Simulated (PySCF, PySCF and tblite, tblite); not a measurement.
# C₄H₁₃FS₃Si₃: conformers and averaged spectra, part 4 of 4

PySCF and tblite. Atoms count from 0.

### Step 17. Shieldings, conformer 3: revPBE/pcSseg-1 in acetone

The job: settings as JSON, then the geometry in Å.

```
{"job": {"xc": "revPBE", "basis": "pcSseg-1", "solvent": "acetone", "grid": 3, "kind": "nmr", "pop": false}, "charge": 0, "multiplicity": 1}
C      3.071995    -1.146513    -0.280703
Si     1.659860     0.091368    -0.017124
C      2.152586     1.907584    -0.247440
S      0.979296    -0.039358     2.054940
Si    -0.214382    -1.803639     2.081197
F     -0.546409    -2.050375     3.624121
S     -2.090235    -1.607282     1.098907
Si    -1.785874    -0.107395    -0.466183
C     -1.851984     1.625451     0.309528
C     -3.114710    -0.450039    -1.764014
S      0.120652    -0.449530    -1.450845
H      3.449557    -1.080002    -1.295952
H      3.892938    -0.944072     0.400483
H      2.745482    -2.170164    -0.117734
H      1.316675     2.579531    -0.075304
H      2.941905     2.178589     0.446244
H      2.514495     2.076081    -1.256604
H      0.512665    -2.969046     1.637020
H     -2.831538     1.811489     0.739967
H     -1.117841     1.732499     1.104732
H     -1.659879     2.394284    -0.433333
H     -2.956823    -1.412069    -2.240867
H     -4.098512    -0.459110    -1.307487
H     -3.101656     0.311480    -2.535993
```

The program printed:

```text
coarse grid: 23240 points
cycle   1  E = -2322.5198732622  dE =  8.254e-01  |g| = 1.023e+00  |ddm| = 4.799e+00
cycle   2  E = -2322.1254865699  dE =  3.944e-01  |g| = 1.709e+00  |ddm| = 2.484e+00
cycle   3  E = -2322.7516389039  dE = -6.262e-01  |g| = 2.471e-01  |ddm| = 1.697e+00
cycle   4  E = -2322.7632114799  dE = -1.157e-02  |g| = 5.282e-02  |ddm| = 2.532e-01
cycle   5  E = -2322.7635654412  dE = -3.540e-04  |g| = 2.077e-02  |ddm| = 6.333e-02
cycle   6  E = -2322.7636896855  dE = -1.242e-04  |g| = 4.416e-03  |ddm| = 3.236e-02
cycle   7  E = -2322.7636928806  dE = -3.195e-06  |g| = 1.356e-03  |ddm| = 5.784e-03
final grid: 312424 points
cycle   8  E = -2322.8669069519  dE = -7.704e-05  |g| = 1.827e-02  |ddm| = 6.325e-02
cycle   9  E = -2322.8667739868  dE =  1.330e-04  |g| = 2.869e-02  |ddm| = 4.933e-02
cycle  10  E = -2322.8669881598  dE = -2.142e-04  |g| = 1.679e-03  |ddm| = 3.203e-02
cycle  11  E = -2322.8669885601  dE = -4.003e-07  |g| = 7.810e-04  |ddm| = 2.112e-03
cycle  12  E = -2322.8669886698  dE = -1.097e-07  |g| = 1.211e-04  |ddm| = 7.464e-04
cycle  13  E = -2322.8669886715  dE = -1.653e-09  |g| = 5.700e-05  |ddm| = 1.580e-04
cycle  14  E = -2322.8669886723  dE = -8.167e-10  |g| = 8.802e-06  |ddm| = 8.131e-05
converged SCF energy = -2322.8669886723

GIAO shielding tensors (ppm)
atom      isotropic    diamagn.    paramagn.     s11        s22        s33       span
  0 C      173.299     254.002     -80.703    160.350    170.221    189.327     28.978
  1 Si     302.199     883.104    -580.905    278.963    294.799    332.836     53.873
  2 C      172.621     254.865     -82.244    163.195    165.694    188.975     25.780
  3 S      639.265    1064.030    -424.765    575.577    649.066    693.150    117.573
  4 Si     319.702     878.765    -559.064    286.335    322.915    349.855     63.521
  5 F      318.799     463.885    -145.086    279.331    326.283    350.782     71.451
  6 S      603.802    1062.266    -458.464    520.741    632.205    658.460    137.718
  7 Si     293.583     883.126    -589.544    280.383    297.992    302.373     21.990
  8 C      169.795     256.622     -86.826    156.469    166.639    186.279     29.811
  9 C      175.954     253.494     -77.540    166.424    170.191    191.248     24.824
 10 S      635.834    1065.952    -430.118    584.168    621.683    701.650    117.482
 11 H       31.062      30.464       0.598     26.492     28.522     38.171     11.679
 12 H       31.109      29.314       1.795     26.730     28.247     38.349     11.620
 13 H       30.864      32.320      -1.455     26.384     30.301     35.908      9.524
 14 H       30.891      34.020      -3.129     26.041     30.989     35.643      9.601
 15 H       30.994      30.018       0.976     26.474     28.227     38.281     11.807
 16 H       31.030      31.094      -0.064     26.972     28.053     38.066     11.094
 17 H       25.387      30.299      -4.911     21.955     23.130     31.078      9.123
 18 H       31.034      30.666       0.368     26.948     27.826     38.328     11.379
 19 H       29.991      35.434      -5.443     24.836     30.533     34.604      9.769
 20 H       31.115      33.081      -1.966     27.110     28.649     37.587     10.477
 21 H       30.932      30.985      -0.053     26.529     29.238     37.029     10.500
 22 H       31.027      28.726       2.300     26.284     28.568     38.228     11.944
 23 H       31.057      30.495       0.561     26.357     28.613     38.201     11.844
```

Wall time 68 s (1 thread of Intel Xeon 6975P-C, shared host); peak memory 1.5 GiB.

Key values: HOMO -6.13 eV, LUMO -1.12 eV; dipole 4.46 D.

### Step 18. Shieldings, conformer 4: revPBE/pcSseg-1 in acetone

The job: settings as JSON, then the geometry in Å.

```
{"job": {"xc": "revPBE", "basis": "pcSseg-1", "solvent": "acetone", "grid": 3, "kind": "nmr", "pop": false}, "charge": 0, "multiplicity": 1}
C      3.241526     1.392858    -0.675125
Si     1.776466     0.389672    -0.027492
C      1.659668     0.326872     1.868860
S      2.110676    -1.629606    -0.804496
Si     0.307523    -2.673708    -0.386598
F      0.040388    -2.561255     1.206240
S     -1.427776    -1.948736    -1.376335
Si    -1.710576     0.075036    -0.590770
C     -2.182797    -0.019985     1.248122
C     -3.051291     0.824975    -1.691776
S      0.027577     1.340228    -0.894135
H      3.170497     2.423304    -0.344510
H      4.179409     0.981251    -0.317685
H      3.268063     1.391996    -1.760339
H      1.362934     1.291548     2.269317
H      0.946663    -0.414487     2.216769
H      2.626376     0.071053     2.292690
H      0.483467    -4.062266    -0.699186
H     -3.172287    -0.454593     1.355847
H     -1.494909    -0.633299     1.822283
H     -2.201294     0.970138     1.693450
H     -3.966882     0.246047    -1.634197
H     -3.268332     1.842066    -1.384334
H     -2.736824     0.850652    -2.730443
```

The program printed:

```text
coarse grid: 23240 points
cycle   1  E = -2322.5209470643  dE =  8.103e-01  |g| = 1.025e+00  |ddm| = 4.772e+00
cycle   2  E = -2322.1307570853  dE =  3.902e-01  |g| = 1.702e+00  |ddm| = 2.429e+00
cycle   3  E = -2322.7547839375  dE = -6.240e-01  |g| = 2.409e-01  |ddm| = 1.615e+00
cycle   4  E = -2322.7656277466  dE = -1.084e-02  |g| = 5.560e-02  |ddm| = 2.381e-01
cycle   5  E = -2322.7660394232  dE = -4.117e-04  |g| = 2.097e-02  |ddm| = 6.733e-02
cycle   6  E = -2322.7661672565  dE = -1.278e-04  |g| = 4.411e-03  |ddm| = 3.224e-02
cycle   7  E = -2322.7661703742  dE = -3.118e-06  |g| = 1.468e-03  |ddm| = 5.497e-03
final grid: 312424 points
cycle   8  E = -2322.8687378984  dE = -6.224e-05  |g| = 1.952e-02  |ddm| = 5.937e-02
cycle   9  E = -2322.8685785593  dE =  1.593e-04  |g| = 3.125e-02  |ddm| = 5.306e-02
cycle  10  E = -2322.8688316460  dE = -2.531e-04  |g| = 2.194e-03  |ddm| = 3.436e-02
cycle  11  E = -2322.8688323312  dE = -6.852e-07  |g| = 9.300e-04  |ddm| = 2.435e-03
cycle  12  E = -2322.8688324681  dE = -1.369e-07  |g| = 1.414e-04  |ddm| = 7.369e-04
cycle  13  E = -2322.8688324711  dE = -3.015e-09  |g| = 6.295e-05  |ddm| = 2.062e-04
cycle  14  E = -2322.8688324721  dE = -1.015e-09  |g| = 1.151e-05  |ddm| = 8.970e-05
cycle  15  E = -2322.8688324721  dE = -3.547e-11  |g| = 2.891e-06  |ddm| = 1.758e-05
converged SCF energy = -2322.8688324721

GIAO shielding tensors (ppm)
atom      isotropic    diamagn.    paramagn.     s11        s22        s33       span
  0 C      174.806     253.674     -78.868    163.707    169.484    191.225     27.518
  1 Si     301.005     883.188    -582.183    287.800    291.353    323.862     36.062
  2 C      169.076     256.578     -87.502    154.797    165.375    187.057     32.261
  3 S      634.720    1062.520    -427.801    513.733    632.832    757.594    243.861
  4 Si     322.469     880.447    -557.978    279.693    331.145    356.570     76.877
  5 F      291.404     474.637    -183.232    220.532    322.651    331.030    110.499
  6 S      634.727    1062.527    -427.800    513.730    632.844    757.607    243.876
  7 Si     300.990     883.190    -582.200    287.767    291.304    323.899     36.132
  8 C      169.075     256.588     -87.513    154.806    165.374    187.046     32.240
  9 C      174.809     253.674     -78.865    163.708    169.486    191.233     27.525
 10 S      636.482    1065.862    -429.380    599.816    619.831    689.800     89.985
 11 H       31.052      30.649       0.403     26.496     28.648     38.012     11.516
 12 H       31.048      28.986       2.062     26.393     28.403     38.349     11.956
 13 H       30.900      31.111      -0.212     26.561     29.251     36.887     10.325
 14 H       31.062      33.210      -2.148     27.199     28.472     37.516     10.317
 15 H       30.363      35.340      -4.977     26.174     30.364     34.553      8.379
 16 H       30.884      30.428       0.456     26.861     27.879     37.912     11.051
 17 H       25.683      27.326      -1.643     21.363     22.535     33.151     11.788
 18 H       30.884      30.446       0.438     26.865     27.877     37.911     11.046
 19 H       30.363      35.348      -4.985     26.175     30.361     34.554      8.379
 20 H       31.062      33.208      -2.146     27.202     28.464     37.521     10.319
 21 H       31.049      29.001       2.047     26.394     28.404     38.349     11.956
 22 H       31.054      30.656       0.398     26.497     28.649     38.015     11.518
 23 H       30.900      31.116      -0.215     26.562     29.251     36.888     10.325
```

It took 69 s on 1 thread of Intel Xeon 6975P-C, shared host; peak memory 1.5 GiB.

In short: HOMO -6.22 eV, LUMO -0.89 eV; dipole 2.95 D.

### Step 19. Averages: properties at revPBE/pcSseg-1 in acetone

The job: settings as JSON, then the geometry in Å.

```
{"job": {"study": "conf", "smiles": "C[Si]1(C)S[SiH](F)S[Si](C)(C)S1", "search": {"seed": 1865, "n_embed": 60, "ff_keep": 14, "window": 3.0, "nmax": 4, "temps": [200, 250, 298.15, 350, 400], "t_ref": 298.15, "order": 0.0005}, "level": {"nmr": {"xc": "revPBE", "basis": "pcSseg-1", "solvent": "acetone", "grid": 3}, "change": "revPBE/pcSseg-1; solvent acetone; grid level 3", "top": 4}, "kind": "conf"}, "charge": 0, "multiplicity": 1}
C     -2.498010     0.592413    -1.048743
Si    -1.632307    -0.732367     0.001691
C     -2.616121    -2.326110     0.249016
S     -1.321368     0.059286     2.024303
Si    -0.396918     1.949688     1.726805
F      0.562647     2.130132     3.000300
S      0.783898     2.132927    -0.038748
Si     1.725875     0.169544    -0.231776
C      2.444953    -0.379147     1.436604
C      2.982237     0.351163    -1.630232
S      0.255614    -1.291080    -0.904964
H     -2.742506     0.197949    -2.030314
H     -3.419916     0.924701    -0.580154
H     -1.861925     1.462702    -1.192635
H     -3.612230    -2.110055     0.619731
H     -2.708446    -2.861340    -0.689497
H     -2.128258    -2.981982     0.962993
H     -1.322395     3.053106     1.724103
H      2.973048    -1.322649     1.335346
H      3.141653     0.359663     1.822808
H      1.663512    -0.516441     2.180778
H      2.530267     0.798734    -2.509557
H      3.811607     0.979175    -1.323648
H      3.373354    -0.620246    -1.911054
```

The program printed:

```text
conformer  sym    E(xTB)   E(DFT)   G(298.15 K)  weight  dipole/D
    1     C1      0.000    0.000    0.000   0.6285    2.205
    2     C1      0.868    0.838    0.454   0.2922    3.319
    3     C1      0.985    1.857    1.672   0.0374    4.455
    4     Cs      0.802    1.089    1.603   0.0420    2.948

mean shielding (ppm) by class
class atoms           200 K      250 K   298.15 K      350 K      400 K
  0 C  0,9           173.21    173.136     173.09     173.06    173.043
  1 Si 1,7          298.245    298.313    298.363    298.404    298.433
  2 C  2,8          173.182    173.127    173.073     173.02    172.975
  3 S  3,6          619.904    620.116    620.293     620.45     620.57
  4 Si 4            325.793     325.72    325.633    325.537    325.448
  5 F  5            300.791    300.354    300.112    299.988    299.951
  6 S  10           635.314    635.328    635.343    635.357    635.369
  7 H  11,12,13      30.915     30.912     30.911      30.91     30.909
  8 H  14,15,16      30.883     30.885     30.886     30.886     30.886
  9 H  17            25.554     25.567     25.576     25.583     25.587
```

Run time: 4.5 min. Hardware: 1 thread of Intel Xeon 6975P-C, shared host. This counts the runs that the step sums up.

Against the first level, at 298 K (shieldings, ppm; largest changes first):

| atoms | KT3/pcSseg-1 in dimethylsulfoxide | revPBE/pcSseg-1 in acetone | change |
| --- | --- | --- | --- |
| Si1, Si7 | 326.7 | 298.4 | -28.4 |
| Si4 | 353.8 | 325.6 | -28.1 |
| S3, S6 | 639 | 620 | -18 |
| S10 | 653 | 635 | -18 |
| F5 | 305.8 | 300.1 | -5.7 |
| C2, C8 | 175.5 | 173.1 | -2.4 |
| C0, C9 | 175.5 | 173.1 | -2.4 |
| H17 | 25.80 | 25.58 | -0.23 |
| H14, H15, H16 and 3 more | 30.89 | 30.89 | -0.01 |
| H11, H12, H13 and 3 more | 30.91 | 30.91 | -0.00 |

Weights: from PBE0/def2-SVP in dimethylsulfoxide energies 1: 61 %, 2: 31 %, 3: 2 %, 4: 5 %; from revPBE/pcSseg-1 in acetone energies 1: 63 %, 2: 29 %, 3: 4 %, 4: 4 % (with a dispersion term where the level has one and the same thermal terms, so they don't follow from the SCF energies alone). Times: 5.7 min and 4.5 min.

### Step 20. Outcome

The summary covers parts 1 to 4.

| quantity | value |
| --- | --- |
| conformers | 4; the first in weight is no. 1 (C1), 61 % at 298 K |
| root-mean-square dipole | 2.73 D |
| averaged 13C shifts (KT3/pcSseg-1 in dimethylsulfoxide) | 10.1, 10.1 ppm |
| averaged 1H shifts (KT3/pcSseg-1 in dimethylsulfoxide) | 5.94, 0.85, 0.82 ppm |
| averaged 29Si shifts (KT3/pcSseg-1 in dimethylsulfoxide) | 34.7, 7.7 ppm |

In words: Conformer 1 leads with 61 % at 298 K, and its share goes from 77 % at 200 K to 51 % at 400 K. Among conformers over 5 %, C2, C8 differ by 4.4 ppm, while the average moves by 0.2 ppm from 200 to 400 K. Between KT3/pcSseg-1 in dimethylsulfoxide and revPBE/pcSseg-1 in acetone, Si1 changes most, by 28.4 ppm of raw shielding; the energies behind both averages, dispersion terms included where typed, rank the same conformer first.
